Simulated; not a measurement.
# GaAs: a single-point run

Wanted: a converged single-point run for GaAs, and a check of what comes out. The structure is shown as the input types it. The cell is built on a prototype (NiAs type) and needn't be the phase found in nature.

Method: density functional or hybrid calculation with the settings of its input, plane waves (as first typed).

6 further runs of the same task are left out: 2 for a known fault of the program, 4 that didn't finish.

## 1. The system as given

It takes space group P6_3/mmc (No. 194, hexagonal). The conventional cell has a = 3.732 Å, b = 3.732 Å, c = 6.333 Å, α = 90.00°, β = 90.00°, γ = 120.00°. Around Ga (site symmetry -3m) lie 6 As at 2.67 Å. Around As (site symmetry -6m2) lie 6 Ga at 2.67 Å.

The input asks for a charge of -2 e on the cell.

Structure file:

```
CELL_PARAMETERS angstrom
3.73217 0.00000 0.00000
-1.86608 3.23215 0.00000
0.00000 0.00000 6.33279
ATOMIC_POSITIONS crystal
Ga 0.00000 0.00000 0.00000
Ga 0.00000 0.00000 0.50000
As 0.33333 0.66667 0.25000
As 0.66667 0.33333 0.75000
```

## 2. Running it

input.yaml

```yaml
crystal:
  lattice:
    - [3.732168021, 0.0, 0.0]
    - [-1.8660840105, 3.2321523174, 0.0]
    - [0.0, 0.0, 6.3327909813]
  atoms:
    - { symbol: Ga, position: [0.0, 0.0, 0.0] }
    - { symbol: Ga, position: [0.0, 0.0, 0.5] }
    - { symbol: As, position: [0.3333333333, 0.6666666667, 0.25] }
    - { symbol: As, position: [0.6666666667, 0.3333333333, 0.75] }
kpoints:
  mp_grid: { grid: [6, 6, 4] }
hamiltonian:
  xc: pbesol
scf:
  occupations: { method: fermi_dirac, width: 0.02 }
  n_extra_bands: 5
  max_iter: 65
output:
  forces: true
  stress: true
  eigenvalues: true
total_charge: -2
```

On the command line:

```
$ dft run input.yaml --threads 4 --pin off --max-ram 3686MiB --backend cpu --events-out ev --progress --plain --runs-dir out
```

Output:

```text
Warning: RAYON_NUM_THREADS=4 ignored (pool sized by the plan → 4); use --threads N
scf.n_extra_bands = 5 over 29 filled bands (N_el = 58.0): the run solves 34 bands
Engine: dft, aarch64-unknown-linux-gnu
Pseudopotentials: kind: paw
Pseudopotential: Ga, paw, valence charge 13, recommended cutoff 420 eV (normal), Ga.paw
Pseudopotential: As, paw, valence charge 15, recommended cutoff 420 eV (normal), As.paw
Functional definition: PBEsol
  exchange = pbesol_x
  correlation = pbesol_c
Crystal: 4 atoms, lattice volume = 76.392 Å³
Basis set: ecut = 420 eV, 1521 PW (Γ), exchange–correlation on 50×50×90 points (8 copies of the dense FFT grid, shifted against one another)
Bands: 34, of which v1, the nominal top of the filled ones, is band 29 counted from 1 (28 counted from 0)
Symmetry: 24 space group operations
Space group: P63/mmc (ITA 194), of the structure as read, at distance tolerance 4.2e-5 Å
k-points: 21 of 144
Non-local potential: Ga, projectors of the file, l = 0: 2, l = 1: 2, l = 2: 3, l = 3: 1
Non-local potential: As, projectors of the file, l = 0: 2, l = 1: 2, l = 2: 3, l = 3: 1
PAW form: soft (Blöchl's): semilocal exchange-correlation on the pseudo side does not see the compensation charge
PAW frozen core: Ga, regenerated for the run's functional, and the local potential with it (the file was generated under x = pbe(κ = 0.804, μ = 0.2195149727645171), c = pbe(β = 0.06672455060314922))
PAW frozen core: As, regenerated for the run's functional, and the local potential with it (the file was generated under x = pbe(κ = 0.804, μ = 0.2195149727645171), c = pbe(β = 0.06672455060314922))
PAW one-centre angular grid: Ga, 590 points (default); XC on 64 Gauss nodes
PAW one-centre angular grid: As, 590 points (default); XC on 64 Gauss nodes
Initial density: superposition of atomic densities (neutral atoms scaled as one to the charged cell's electrons: chi_scale 0, normalization atom), corrected by the library's trained network
Initial wavefunctions: pseudopotential atomic-orbital guess
Functional: x = pbesol(κ = 0.804, μ = 0.12345679012345678), c = pbesol(β = 0.046)
SCF iter   1: F=—  HF=-17096.369595 eV  |F-HF|=—  |Δ(HF+E_count)|=         —  Δρ=1.66e-1  dr2=1.21e1  ethr=1.77e-3  ⟨swp⟩=5.6  Hψ=2548  notcnv=0
preconditioner: auto → Resta (q_TF=auto, 2.606 Å⁻¹)  ε∞=3.9  [insulator: Δε(μ)=0.163 eV  Ē_g=19.062 eV  σ=0.020 eV  W_gap=0.53  n_scr=22 (ndim 8)  ℏωp=32.4 eV  f_vac=0.001  D(μ)=1.74/eV (n_scr^D=10)  ε∞_Penn≈3.9]
SCF iter   2: F=—  HF=-17091.733207 eV  |F-HF|=—  |Δ(HF+E_count)|=    4.64e0  Δρ=4.73e-2  dr2=1.37e0  ethr=1.77e-3  ⟨swp⟩=3.0  Hψ=2064  notcnv=0  defer=14
SCF iter   3: F=—  HF=-17090.762840 eV  |F-HF|=—  |Δ(HF+E_count)|=   9.70e-1  Δρ=2.86e-2  dr2=5.00e-1  ethr=1.77e-3  ⟨swp⟩=2.0  Hψ=1226  notcnv=0  defer=14
SCF iter   4: F=—  HF=-17090.559954 eV  |F-HF|=—  |Δ(HF+E_count)|=   2.03e-1  Δρ=7.80e-3  dr2=3.10e-2  ethr=8.61e-4  ⟨swp⟩=2.0  Hψ=1279  notcnv=0  defer=14
SCF iter   5: F=—  HF=-17090.572276 eV  |F-HF|=—  |Δ(HF+E_count)|=   1.23e-2  Δρ=2.10e-3  dr2=1.96e-3  ethr=5.34e-5  ⟨swp⟩=3.0  Hψ=1505  notcnv=0  defer=15
SCF iter   6: F=—  HF=-17090.568934 eV  |F-HF|=—  |Δ(HF+E_count)|=   3.34e-3  Δρ=8.11e-4  dr2=3.07e-4  ethr=3.38e-6  ⟨swp⟩=2.1  Hψ=1422  notcnv=0  defer=15
SCF iter   7: F=—  HF=-17090.568847 eV  |F-HF|=—  |Δ(HF+E_count)|=   8.67e-5  Δρ=2.75e-4  dr2=2.88e-5  ethr=5.29e-7  ⟨swp⟩=2.0  Hψ=1103  notcnv=0  defer=15
SCF iter   8: F=—  HF=-17090.568856 eV  |F-HF|=—  |Δ(HF+E_count)|=   9.29e-6  Δρ=1.02e-4  dr2=4.40e-6  ethr=4.97e-8  ⟨swp⟩=2.0  Hψ=938  notcnv=0  defer=15
SCF iter   9: F=-17090.568855 eV  HF=-17090.568855 eV  |F-HF|=9.33e-8  |Δ(HF+E_count)|=   1.42e-6  Δρ=1.30e-5  dr2=8.41e-8  ethr=1.72e-10  ⟨swp⟩=6.4  Hψ=3441  notcnv=0
SCF 1 converged in 9 iterations: F = -17090.568855 eV  dr2 = 8.41e-8
SCF converged after 9 iterations
Free energy (F): -17090.568855 eV
Harris-Foulkes:  -17090.568855 eV  (|F-HF|=9.33e-8)
Internal energy: -17090.568322 eV  (E = F + TS)
E sigma→0 (E₀):  -17090.568589 eV
Entropy (-TS):   -0.000533 eV (-0.133 meV/atom)
Fermi energy:    11.668879 eV
--- Per-component energies (eV) ---
  E_band       = -477.025032
  E_kinetic    = 468.282929
  E_local      = -6773.715590  (includes V_loc(G=0)·N_el)
  E_nonlocal   = -487.925109
  E_hartree    = 3483.216243
  E_xc         = -319.503706
  E_vxc        = -306.723617  (∫ρ·V_xc dr)
  E_paw        = -7475.841763  (= ΣΔE_a)
  E_vpaw       = -343.398630  (= ΣTr[D̂ρ^β])
  E_aug_tail   = -0.000237  (compensation charges beyond the density's cutoff)
  E_ewald      = -5988.739900
  E_core_change = 3.658813  (= ΣΔE_core)
  E_smearing   = -0.000533  (= −TS)
  E_closure    = 0.000000  (closes the sum)
  E_deformation_potential = -33.468160  (in the stress; not in F)
  Σ components = -17090.568855   (vs F -17090.568855, Δ=0.00e0)
--- Forces (eV/Å), atoms counted from 1 ---
  atom   1  Ga     0.00000000     0.00000000     0.00000000
  atom   2  Ga     0.00000000     0.00000000     0.00000000
  atom   3  As     0.00000000    -0.00000000     0.00000000
  atom   4  As    -0.00000000     0.00000000    -0.00000000
  max |Σ_I F_I| component: 2.89e-18 eV/Å
--- Stress (GPa, compression-positive) ---
       -4.692082      -0.000000      -0.000000
       -0.000000      -4.692082       0.000000
       -0.000000       0.000000       1.203610
  P = ⅓ Tr σ = -2.7269 GPa (-27.269 kbar)
--- Band table (eV; the first three rows and the last of 21) ---
  k-point 0: bands = ["-24.5624", "-24.5624", "-24.5624", "-24.5624", "-24.5583", "-24.5583", "-24.5563", "-24.5563", "-24.5546", "-24.5536", "-4.4168", "-4.3727", "-4.3727", "-4.3155", "-4.3155", "-4.3153", "-4.3153", "-4.2754", "-4.2754", "-4.2720", "-3.0759", "-0.7698", "2.2907", "10.0208", "10.1191", "10.2383", "10.2383", "10.7553", "10.7553", "12.7675", "15.1959", "15.1959", "15.3495", "15.3495"]
  k-point 1: bands = ["-24.5624", "-24.5624", "-24.5624", "-24.5624", "-24.5580", "-24.5580", "-24.5566", "-24.5566", "-24.5545", "-24.5538", "-4.3932", "-4.3626", "-4.3626", "-4.3216", "-4.3216", "-4.3113", "-4.3113", "-4.2915", "-4.2837", "-4.2837", "-2.8726", "-1.3823", "3.3016", "7.7629", "10.3409", "10.3409", "10.7157", "10.7157", "11.6637", "12.7207", "14.9159", "14.9159", "14.9397", "14.9397"]
  k-point 2: bands = ["-24.5625", "-24.5625", "-24.5625", "-24.5625", "-24.5572", "-24.5572", "-24.5572", "-24.5572", "-24.5541", "-24.5541", "-4.3404", "-4.3404", "-4.3400", "-4.3400", "-4.3400", "-4.3400", "-4.2998", "-4.2998", "-4.2998", "-4.2998", "-2.2747", "-2.2747", "5.3587", "5.3587", "10.5604", "10.5604", "10.5604", "10.5604", "12.4346", "12.4346", "14.6583", "14.6583", "14.6583", "14.6583"]
  k-point 20: bands = ["-24.5607", "-24.5607", "-24.5602", "-24.5602", "-24.5585", "-24.5585", "-24.5583", "-24.5583", "-24.5518", "-24.5518", "-4.4298", "-4.4298", "-4.3588", "-4.3588", "-4.3100", "-4.3100", "-4.2966", "-4.2966", "-4.2889", "-4.2889", "0.2840", "0.2840", "3.3978", "3.3978", "5.3434", "5.3434", "10.0254", "10.0254", "10.8978", "10.8978", "12.4341", "12.4341", "17.4223", "17.4223"]
```

Run time: 2.5 s. Hardware: 4 threads of an Arm CPU, shared host; peak memory 0.47 GiB.

## 3. A second look at the input

The program finished normally. Convergence says nothing about whether the input makes sense.

Look at the input: total_charge is -2. The net charge is not the one intended, so the run treats another number of electrons.

Run again and compare: delete total_charge (the default then holds).

## 4. A check with that setting changed

Level of this run: DFT, PBEsol, plane waves, PAW.

Besides the cure, the input differs in scf.max_iter.

input.yaml: that of step 2 with these lines changed.

```diff
@@ -17,3 +17,2 @@
   n_extra_bands: 5
-  max_iter: 65
 output:
@@ -22,2 +21 @@
   eigenvalues: true
-total_charge: -2
```

On the command line:

```
$ dft run input.yaml --threads 4 --pin off --max-ram 3686MiB --backend cpu --events-out ev --progress --plain --runs-dir out
```

The main lines of its log:

```text
[...]
Basis set: ecut = 420 eV, 1521 PW (Γ), exchange–correlation on 50×50×90 points (8 copies of the dense FFT grid, shifted against one another)
[...]
k-points: 21 of 144
[...]
SCF iter   1: F=—  HF=-17112.559519 eV  |F-HF|=—  |Δ(HF+E_count)|=         —  Δρ=5.11e-3  dr2=2.45e-2  ethr=1.77e-3  ⟨swp⟩=6.1  Hψ=2497  notcnv=0
preconditioner: auto → Kerker (q_TF=auto, 2.591 Å⁻¹)  [metal: Δε(μ)=0.040 eV  Ē_g=13.938 eV  σ=0.020 eV  W_gap=0.41  n_scr=22 (ndim 8)  ℏωp=25.5 eV  f_vac=0.001  D(μ)=0.91/eV (n_scr^D=2)]
SCF iter   2: F=—  HF=-17112.552320 eV  |F-HF|=—  |Δ(HF+E_count)|=   7.20e-3  Δρ=3.05e-3  dr2=8.76e-3  ethr=4.37e-5  ⟨swp⟩=3.0  Hψ=1538  notcnv=0  defer=13
[...]
SCF iter   6: F=—  HF=-17112.549910 eV  |F-HF|=—  |Δ(HF+E_count)|=   5.42e-7  Δρ=3.48e-5  dr2=1.12e-6  ethr=2.42e-8  ⟨swp⟩=2.0  Hψ=1047  notcnv=0  defer=13
SCF iter   7: F=-17112.549910 eV  HF=-17112.549910 eV  |F-HF|=2.28e-8  |Δ(HF+E_count)|=   4.42e-8  Δρ=9.60e-6  dr2=9.51e-8  ethr=1.79e-10  ⟨swp⟩=5.4  Hψ=3024  notcnv=0
[...]
SCF converged after 7 iterations
Free energy (F): -17112.549910 eV
[...]
E sigma→0 (E₀):  -17112.549212 eV
[...]
Fermi energy:    10.336745 eV
[...]
  P = ⅓ Tr σ = -0.8006 GPa (-8.006 kbar)
[...]
```

Run time: 1.9 s. Hardware: 4 threads of an Arm CPU, shared host; peak memory 0.47 GiB.

```csv
run,ending,energy change,pressure (GPa),gap (eV),force (eV/Å),cycles,time
first try,converged,not comparable,-2.7,0.00,0.00,9,2.5 s
second try,converged,-,-0.8,0.00,0.00,7,1.9 s
```

## 5. Outcome

| quantity | value |
| --- | --- |
| first try | converged, 9 SCF cycles |
| fault in the input | wrong charge |
| second try | converged, 7 SCF cycles |
| energy (zero set by the potentials) | -17112.5499 eV |
| pressure | -0.80 GPa |
| gap on the mesh | none (metal on this mesh) |
| largest force | 0.000 eV/Å |

What this shows: Both runs converge, but their results differ; on mending, the pressure goes from -2.7 to -0.8 GPa. Only the second answers the question as it was meant.
